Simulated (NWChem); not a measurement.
**the pair H2O···BH2SCl: a chain of runs**

We compute a single-point energy (singlet BH4SClO, PBE-D2/jun-cc-pV(D+d)Z), then the energy (singlet H2O, PBE-D2/jun-cc-pV(D+d)Z), then a single-point energy (singlet BH2SCl, PBE-D2/jun-cc-pV(D+d)Z), then a single-point energy (singlet H2O, PBE-D2/jun-cc-pV(D+d)Z), then a single-point energy (singlet BH2SCl, PBE-D2/jun-cc-pV(D+d)Z) of BClH4OS and its partners. 

The calculation is run with NWChem 7.3.0.

### 1 Starting point

BH4SClO: 8 atoms, total charge 0, spin state singlet. The two molecules were placed rigidly side by side, at 0.8 times their contact distance; the pair isn't optimised.

Bond lengths: S4–B5 1.779 Å, B5–Cl6 1.745 Å, O1–H2 0.960 Å, O1–H3 0.960 Å, S4–H7 1.343 Å, B5–H8 1.189 Å. Angles: S4–B5–Cl6 118.6°, S4–B5–H8 122.1°, Cl6–B5–H8 119.3°, B5–S4–H7 96.0°, H2–O1–H3 105.1°.

### 2 A single-point energy at PBE-D2/jun-cc-pV(D+d)Z (run 1)

File a.nw:

```
start a
title "BClH4OS"
memory 2200 mb
geometry noautosym nocenter noautoz
  O    -0.302700    0.200200   -0.140600
  H     0.466500    0.548400    0.315300
  H    -0.163800   -0.748600   -0.174700
  S    -1.019840    0.989840    3.215060
  B    -1.747090    2.608330    3.093440
  Cl   -2.384320    3.348980    4.539480
  H    -0.703560    0.878640    1.914240
  H    -1.810810    3.195930    2.062080
end
basis spherical bse
  * library "jun-cc-pV(D+d)Z"
end
dft
  xc xpbe96 cpbe96
  disp vdw 2
  grid fine
  convergence energy 1e-08
  maxiter 100
  mulliken
  print low
end
task dft energy
```

The run is started by

```sh
nwchem a.nw > a.out
```

The program printed:

```text
[...]
 d= 0,ls=0.0,diis     1   -960.3823611138 -1.13D+03  1.27D-02  7.97D-01     9.4
[...]
 d= 0,ls=0.0,diis    11   -960.4731490505 -9.28D-10  1.63D-07  3.34D-10    76.5
         Total DFT energy =     -960.473149050495
      One electron energy =    -1670.387485806019
           Coulomb energy =      603.678386012634
    Exchange-Corr. energy =      -67.570301156293
 Nuclear repulsion energy =      173.808965743978
    Dispersion correction =       -0.002713844795
[...]
      Total Density - Mulliken Population Analysis
     ---------------------------------------------
    Atom       Charge   Shell Charges
 -----------   ------   -------------------------------------------------------
    1 O    8     8.43   2.01  0.85  0.81  0.11  2.86  1.53  0.24  0.01
    2 H    1     0.79   0.70 -0.00  0.09
    3 H    1     0.76   0.70 -0.03  0.09
    4 S   16    16.01   2.00  2.04  0.94  0.83  0.02  6.01  2.40  1.67  0.04  0.00  0.06
    5 B    5     5.16   2.02  0.62  0.37  0.03  1.57  0.39  0.01  0.14
    6 Cl  17    17.02   2.00  2.04  0.96  0.90  0.01  6.01  3.10  1.91  0.06  0.00  0.03
    7 H    1     0.89   0.70  0.15  0.04
    8 H    1     0.95   0.75  0.19  0.01
[...]
```

Wall time 78 s (1 thread of Intel Xeon Platinum 8259CL at 2.50GHz (Skylake/Cascade Lake), shared host); peak memory 0.12 GiB.

### 3 H2O: a single-point energy at PBE-D2/jun-cc-pV(D+d)Z (run 2)

File h2o.nw:

```
start h2o
title "H2O energy"
memory total 2200 mb

geometry noautosym nocenter noautoz
  O    -0.302700    0.200200   -0.140600
  H     0.466500    0.548400    0.315300
  H    -0.163800   -0.748600   -0.174700
end

basis "ao basis" spherical bse
  O library "jun-cc-pV(D+d)Z"
  H library "jun-cc-pV(D+d)Z"
end

dft
  xc xpbe96 cpbe96
  disp vdw 2
  grid fine
  convergence energy 1e-08
  iterations 100
  mulliken
  print low
end

task dft
```

The run is started by

```sh
nwchem h2o.nw > h2o.out
```

The program printed:

```text
[...]
 d= 0,ls=0.0,diis     1    -76.3117204143 -8.55D+01  3.08D-02  3.90D-01     0.3
[...]
 d= 0,ls=0.0,diis     7    -76.3533574856 -1.67D-09  1.90D-07  9.52D-11     1.1
         Total DFT energy =      -76.353357485555
      One electron energy =     -122.854690543278
           Coulomb energy =       46.561322559028
    Exchange-Corr. energy =       -9.231262682423
 Nuclear repulsion energy =        9.171301418770
    Dispersion correction =       -0.000028237651
[...]
      Total Density - Mulliken Population Analysis
     ---------------------------------------------
    Atom       Charge   Shell Charges
 -----------   ------   -------------------------------------------------------
    1 O    8     8.43   2.01  0.85  0.81  0.11  2.86  1.53  0.26  0.01
    2 H    1     0.78   0.70 -0.01  0.09
    3 H    1     0.78   0.70 -0.01  0.09
[...]
```

Wall time 1.7 s (1 thread of Intel Xeon Platinum 8259CL at 2.50GHz (Skylake/Cascade Lake), shared host); peak memory 0.11 GiB.

### 4 BH2SCl: the energy at PBE-D2/jun-cc-pV(D+d)Z (run 3)

File mymol.nw:

```
start mymol
title "BClH2S energy"
memory total 2200 mb
geometry noautosym nocenter noautoz
   S       -1.019840       0.989840       3.215060
   B       -1.747090       2.608330       3.093440
   Cl      -2.384320       3.348980       4.539480
   H       -0.703560       0.878640       1.914240
   H       -1.810810       3.195930       2.062080
end
basis spherical bse
   * library "jun-cc-pV(D+d)Z"
end
dft
   xc xpbe96 cpbe96
   disp vdw 2
   grid fine
   convergence energy 1e-08
   maxiter 100
   mulliken
   print low
end
task dft energy
```

The run is started by

```sh
nwchem mymol.nw > mymol.out
```

The program printed:

```text
[...]
 d= 0,ls=0.0,diis     1   -884.0634852455 -1.00D+03  1.30D-02  4.32D-01     6.1
[...]
 d= 0,ls=0.0,diis    10   -884.1167125852 -6.96D-09  8.13D-07  6.37D-09    41.3
         Total DFT energy =     -884.116712585193
      One electron energy =    -1450.206062492971
           Coulomb energy =      508.441771763147
    Exchange-Corr. energy =      -58.330426120738
 Nuclear repulsion energy =      115.979362163659
    Dispersion correction =       -0.001357898291
[...]
      Total Density - Mulliken Population Analysis
     ---------------------------------------------
    Atom       Charge   Shell Charges
 -----------   ------   -------------------------------------------------------
    1 S   16    15.98   2.00  2.04  0.94  0.82  0.02  6.01  2.39  1.65  0.04  0.00  0.06
    2 B    5     5.17   2.02  0.62  0.37  0.03  1.57  0.40  0.01  0.14
    3 Cl  17    17.01   2.00  2.04  0.96  0.90  0.01  6.01  3.10  1.91  0.05  0.00  0.03
    4 H    1     0.89   0.71  0.15  0.03
    5 H    1     0.95   0.75  0.19  0.01
[...]
```

It took 42 s on 1 thread of Intel Xeon Platinum 8259CL at 2.50GHz (Skylake/Cascade Lake), shared host; peak memory 0.12 GiB.

### 5 H2O among ghost functions: a single-point energy at PBE-D2/jun-cc-pV(D+d)Z (with ghost functions) (run 4)

File h2o.nw:

```
start h2o
title "H2O"
memory 2200 mb

geometry units angstroms noautosym nocenter noautoz
  O       -0.302700       0.200200      -0.140600
  H        0.466500       0.548400       0.315300
  H       -0.163800      -0.748600      -0.174700
  bqS     -1.019840     0.989840     3.215060
  bqB     -1.747090     2.608330     3.093440
  bqCl    -2.384320     3.348980     4.539480
  bqH     -0.703560     0.878640     1.914240
  bqH     -1.810810     3.195930     2.062080
end

basis spherical bse
  O library "jun-cc-pV(D+d)Z"
  H library "jun-cc-pV(D+d)Z"
  bqS library S "jun-cc-pV(D+d)Z"
  bqB library B "jun-cc-pV(D+d)Z"
  bqCl library Cl "jun-cc-pV(D+d)Z"
  bqH library H "jun-cc-pV(D+d)Z"
end

dft
  xc xpbe96 cpbe96
  disp vdw 2
  grid fine
  convergence energy 1e-08
  maxiter 100
  mulliken
  noprint "final vectors analysis"
end

task dft energy
```

The run is started by

```sh
nwchem h2o.nw > h2o.out
```

The program printed:

```text
[...]
          Wavefunction type:  closed shell.
          No. of atoms     :     8
          No. of electrons :    10
[...]
          Charge           :     0
          Spin multiplicity:     1
[...]
          AO basis - number of functions:   110
[...]
              XC Information
              --------------
          PerdewBurkeErnzerhof Exchange Functional  1.000
            Perdew 1991 LDA Correlation Functional  1.000 local
           PerdewBurkeErnz. Correlation Functional  1.000 non-local
[...]
 d= 0,ls=0.0,diis     1    -76.3120499046 -8.55D+01  8.01D-03  3.91D-01     5.5
[...]
 d= 0,ls=0.0,diis     7    -76.3537545501 -1.87D-09  8.38D-08  1.33D-10    37.8
         Total DFT energy =      -76.353754550133
      One electron energy =     -122.854180706111
           Coulomb energy =       46.560139062509
    Exchange-Corr. energy =       -9.230986087649
 Nuclear repulsion energy =        9.171301418770
    Dispersion correction =       -0.000028237651
[...]
      Total Density - Mulliken Population Analysis
     ---------------------------------------------
    Atom       Charge   Shell Charges
 -----------   ------   -------------------------------------------------------
    1 O    8     8.45   2.01  0.85  0.81  0.11  2.86  1.53  0.27  0.01
    2 H    1     0.78   0.70 -0.01  0.09
    3 H    1     0.77   0.70 -0.02  0.09
    4 X    0    -0.01   0.00  0.00  0.00 -0.00 -0.00 -0.00 -0.00 -0.00 -0.00  0.00 -0.00
    5 X    0    -0.00  -0.00 -0.00  0.00  0.00  0.00 -0.00 -0.00  0.00
    6 X    0     0.00  -0.00  0.00  0.00 -0.00 -0.00  0.00 -0.00 -0.00  0.00 -0.00 -0.00
    7 X    0     0.02   0.00  0.02 -0.00
    8 X    0     0.00   0.00  0.00  0.00
[...]
```

It took 38 s on 1 thread of Intel Xeon Platinum 8259CL at 2.50GHz (Skylake/Cascade Lake), shared host; peak memory 0.12 GiB.

### 6 BH2SCl among ghost functions: the energy at PBE-D2/jun-cc-pV(D+d)Z (with ghost functions) (run 5)

File test.nw:

```
start test
memory stack 880 mb heap 220 mb global 1100 mb

geometry units bohr noautosym nocenter noautoz
S     -1.92721829     1.87052651     6.07558287
B     -3.30152162     4.92902934     5.84575438
Cl    -4.50571179     6.32865500     8.57837395
H     -1.32953571     1.66038896     3.61738934
H     -3.42193496     6.03943241     3.89676645
bqO     -0.572020     0.378323    -0.265695
bqH      0.881557     1.036326     0.595831
bqH     -0.309537    -1.414649    -0.330135
end

basis spherical bse
S library "jun-cc-pV(D+d)Z"
B library "jun-cc-pV(D+d)Z"
Cl library "jun-cc-pV(D+d)Z"
H library "jun-cc-pV(D+d)Z"
bqO library O "jun-cc-pV(D+d)Z"
bqH library H "jun-cc-pV(D+d)Z"
end

dft
xc xpbe96 cpbe96
disp vdw 2
grid fine
convergence energy 1e-08
iterations 100
mulliken
print low
end

task dft energy
```

The run is started by

```sh
nwchem test.nw > test.out
```

The program printed:

```text
[...]
 d= 0,ls=0.0,diis     1   -884.0636706800 -1.00D+03  9.72D-03  4.33D-01     9.3
[...]
 d= 0,ls=0.0,diis    10   -884.1168925276 -6.80D-09  6.12D-07  6.29D-09    66.6
         Total DFT energy =     -884.116892527646
      One electron energy =    -1450.202859885996
           Coulomb energy =      508.438172331475
    Exchange-Corr. energy =      -58.330200894615
 Nuclear repulsion energy =      115.979353820339
    Dispersion correction =       -0.001357898848
[...]
      Total Density - Mulliken Population Analysis
     ---------------------------------------------
    Atom       Charge   Shell Charges
 -----------   ------   -------------------------------------------------------
    1 S   16    15.99   2.00  2.04  0.94  0.83  0.02  6.01  2.39  1.66  0.03  0.00  0.06
    2 B    5     5.17   2.02  0.62  0.37  0.03  1.57  0.40  0.01  0.14
    3 Cl  17    17.01   2.00  2.04  0.96  0.90  0.01  6.01  3.10  1.91  0.05  0.00  0.03
    4 H    1     0.86   0.71  0.12  0.03
    5 H    1     0.95   0.75  0.19  0.01
    6 X    0     0.02   0.00  0.00 -0.00  0.01  0.00  0.00  0.01  0.00
    7 X    0    -0.00   0.00 -0.00  0.00
    8 X    0    -0.00  -0.00 -0.00 -0.00
[...]
```

It took 67 s on 1 thread of Intel Xeon Platinum 8259CL at 2.50GHz (Skylake/Cascade Lake), shared host; peak memory 0.12 GiB.

### 7 What came out

| quantity | value |
| --- | --- |
| run 1, PBE-D2/jun-cc-pV(D+d)Z: total energy | -960.47315 Eh |
| run 1, PBE-D2/jun-cc-pV(D+d)Z: dispersion energy | -7.13 kJ/mol |
| H2O: total energy | -76.35336 Eh |
| H2O: dispersion energy | -0.07 kJ/mol |
| BH2SCl: total energy | -884.11671 Eh |
| BH2SCl: dispersion energy | -3.57 kJ/mol |
| H2O among ghost functions: total energy | -76.35375 Eh |
| H2O among ghost functions: dipole moment | 2.03 D |
| H2O among ghost functions: dispersion energy | -0.07 kJ/mol |
| BH2SCl among ghost functions: total energy | -884.11689 Eh |
| BH2SCl among ghost functions: dispersion energy | -3.57 kJ/mol |
| interaction energy of the rigid parts H2O and BH2SCl (parts in their own basis; closest atoms 2.01 Å apart) | -0.084 eV |
| interaction energy of the rigid parts H2O and BH2SCl (parts in the whole basis, counterpoise; closest atoms 2.01 Å apart) | -0.068 eV |

What this shows: The interaction energy of the rigid parts H2O and BH2SCl (parts in their own basis; closest atoms 2.01 Å apart) is −0.08 eV (−1.9 kcal/mol): the parts attract. Without counterpoise this holds the superposition error of the basis. The interaction energy of the rigid parts H2O and BH2SCl (parts in the whole basis, counterpoise; closest atoms 2.01 Å apart) is −0.07 eV (−1.6 kcal/mol): the parts attract. The basis-set superposition error is 1.5 kJ/mol. Mulliken charges (H2O) run from -0.43 on O1 to +0.22 on H2.
